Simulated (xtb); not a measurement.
# GFN2-xTB run of C2H5FPSi+ (SMILES FC1=C([SiH3])[PH2+]1)

Aim: a geometry optimisation of C2H5FPSi+. 

The calculation is run with xtb 6.7.1.

## (1) The structure to begin with

C2H5FPSi+: 10 atoms, total charge +1, spin state singlet. As SMILES, `FC1=C([SiH3])[PH2+]1`. All atoms were displaced at random from a relaxed shape. The run starts from this shape.

Bond lengths: F1–C2 1.347 Å, C2–C3 1.332 Å, C3–Si4 1.871 Å, C2–P5 1.929 Å, Si4–H6 1.469 Å, Si4–H7 1.476 Å, Si4–H8 1.540 Å, P5–H9 1.468 Å, P5–H10 1.429 Å. Some angles: F1–C2–C3 162.5°, F1–C2–P5 124.0°, C3–C2–P5 73.0°, C2–C3–Si4 144.6°, C3–Si4–H6 100.2°, C3–Si4–H7 105.8°, C3–Si4–H8 99.8°, C2–P5–H9 112.3°, C2–P5–H10 111.6°, H6–Si4–H7 118.2°.

## (2) A structure relaxation at GFN2-xTB

Input file .CHRG:

```
1
```

Input file .UHF:

```
0
```

Input file xcontrol:

```
$opt
   hessian=lindh-d2
$end
```

Input file struc.tmol:

```
$coord
      4.002704493615     -3.743717528235      0.584681262959  f
      2.331884243266     -1.823925860966      0.548719774808  c
      0.308478892584     -0.410524103314      0.053649324678  c
     -2.907362539998     -0.396615719036     -1.414743463201  si
      3.074546610244      1.546721935745      1.720349972076  p
     -3.613231939329      2.259696705305     -1.027538580265  h
     -2.554418391702     -1.298752073672     -4.029822063503  h
     -4.267152767495     -2.269693356504      0.348163141201  h
      1.168001923109      2.485084340189      3.504629378947  h
      2.667008274207      3.386597085203     -0.214502812406  h
$end
```

Run with:

```bash
xtb struc.tmol --opt tight --gfn 2 --input xcontrol > xtb.out 2> xtb.err
```

Output:

```text
* xtb version 6.7.1
[...]
          :  # basis functions                  37          :
[...]
          :  # electrons                        28          :
[...]
          :  Hamiltonian                  GFN2-xTB          :
[...]
          :  net charge                          1          :
          :  unpaired electrons                  0          :
[...]
   *** convergence criteria satisfied after 13 iterations ***
[...]
   *** GEOMETRY OPTIMIZATION CONVERGED AFTER 15 ITERATIONS ***
[...]
   *** convergence criteria satisfied after 3 iterations ***
[...]
         ::                     SUMMARY                     ::
         :::::::::::::::::::::::::::::::::::::::::::::::::::::
         :: total energy             -15.256955646767 Eh    ::
         :: gradient norm              0.000117864159 Eh/a0 ::
         :: HOMO-LUMO gap              3.701302594941 eV    ::
         ::.................................................::
         :: SCC energy               -15.414337146197 Eh    ::
         :: -> isotropic ES            0.113464584720 Eh    ::
         :: -> anisotropic ES         -0.005154733260 Eh    ::
         :: -> anisotropic XC          0.000619921522 Eh    ::
         :: -> dispersion             -0.005918576607 Eh    ::
         :: repulsion energy           0.157381499430 Eh    ::
         :: add. restraining           0.000000000000 Eh    ::
         :: total charge               1.000000000000 e     ::
         :::::::::::::::::::::::::::::::::::::::::::::::::::::
[...]
        14        2.0000           -0.6053218             -16.4716 (HOMO)
        15                         -0.4693014             -12.7703 (LUMO)
[...]
     #   Z          covCN         q      C6AA      α(0)
     1   9 f        0.787    -0.049     9.791     3.696
     2   6 c        2.676     0.217    23.423     7.920
     3   6 c        2.750    -0.158    32.068     9.273
     4  14 si       3.623     0.509    97.572    18.955
     5  15 p        3.774     0.240   150.009    22.001
     6   1 h        0.920    -0.009     3.211     2.803
     7   1 h        0.920    -0.000     3.063     2.737
     8   1 h        0.920    -0.001     3.071     2.741
     9   1 h        0.977     0.126     1.563     1.954
    10   1 h        0.977     0.126     1.564     1.954
[...]
     #   Z sym  total        # sym  WBO       # sym  WBO       # sym  WBO
 ---------------------------------------------------------------------------
     1   9 f    1.378 --     2 c    1.127     3 c    0.158
     2   6 c    3.866 --     3 c    2.066     1 f    1.127     5 p    0.555
     3   6 c    3.741 --     2 c    2.066     5 p    0.764     4 si   0.666
                             1 f    0.158
     4  14 si   3.423 --     6 h    0.903     8 h    0.888     7 h    0.887
                             3 c    0.666
     5  15 p    3.238 --    10 h    0.902     9 h    0.902     3 c    0.764
                             2 c    0.555
     6   1 h    1.000 --     4 si   0.903
     7   1 h    1.000 --     4 si   0.887
     8   1 h    1.000 --     4 si   0.888
     9   1 h    0.984 --     5 p    0.902
    10   1 h    0.984 --     5 p    0.902
[...]
molecular dipole:
                 x           y           z       tot (Debye)
 q only:       -0.034       0.752       0.209
   full:       -0.052       0.619       0.163       1.634
molecular quadrupole (traceless):
[...]
          | TOTAL ENERGY              -15.256955646767 Eh   |
          | GRADIENT NORM               0.000117864159 Eh/α |
          | HOMO-LUMO GAP               3.701302594941 eV   |
           -------------------------------------------------
[...]
```

Standard error:

```text
normal termination of xtb
```

Run time: 0.26 s. Hardware: 1 thread of Intel Xeon at 2.70GHz, shared host.

Step by step:

```
step  energy from the first frame kept (eV)
   0                                 0.0000
   1                                -0.4039
   2                                -0.4393
   3                                -0.4725
   4                                -0.4746
   5                                -0.4760
   6                                -0.4765
   7                                -0.4770
   8                                -0.4773
   9                                -0.4776
  10                                -0.4778
  11                                -0.4778
  12                                -0.4779
  13                                -0.4779
  14                                -0.4779
```

After the run. Bond lengths: F1–C2 1.270 Å, C2–C3 1.263 Å, C3–Si4 1.962 Å, C2–P5 1.993 Å, Si4–H6 1.459 Å, Si4–H7 1.456 Å, Si4–H8 1.456 Å, P5–H9 1.390 Å, P5–H10 1.390 Å. Some angles: F1–C2–C3 163.1°, F1–C2–P5 124.8°, C3–C2–P5 72.0°, C2–C3–Si4 148.2°, C3–Si4–H6 101.9°, C3–Si4–H7 100.6°, C3–Si4–H8 100.6°, C2–P5–H9 110.7°, C2–P5–H10 110.7°, H6–Si4–H7 115.8°.

## (3) Summary of results

At GFN2-xTB:

| quantity | value |
| --- | --- |
| total energy at the end | -15.25696 Eh |
| HOMO energy | -16.47 eV |
| LUMO energy | -12.77 eV |
| HOMO–LUMO gap | 3.70 eV |
| dispersion energy | -15.54 kJ/mol |
| mean polarisability (D4 model) | 74.0 bohr³ |

What this shows: At the final geometry: Bond lengths: F1–C2 1.270 Å, C2–C3 1.263 Å, C3–Si4 1.962 Å, C2–P5 1.993 Å, Si4–H6 1.459 Å, Si4–H7 1.456 Å, Si4–H8 1.456 Å, P5–H9 1.390 Å, P5–H10 1.390 Å. Some angles: F1–C2–C3 163.1°, F1–C2–P5 124.8°, C3–C2–P5 72.0°, C2–C3–Si4 148.2°, C3–Si4–H6 101.9°, C3–Si4–H7 100.6°, C3–Si4–H8 100.6°, C2–P5–H9 110.7°, C2–P5–H10 110.7°, H6–Si4–H7 115.8°. The optimisation took 15 steps and changed the energy by -0.478 eV. Mulliken charges run from -0.16 on C3 to +0.51 on Si4.
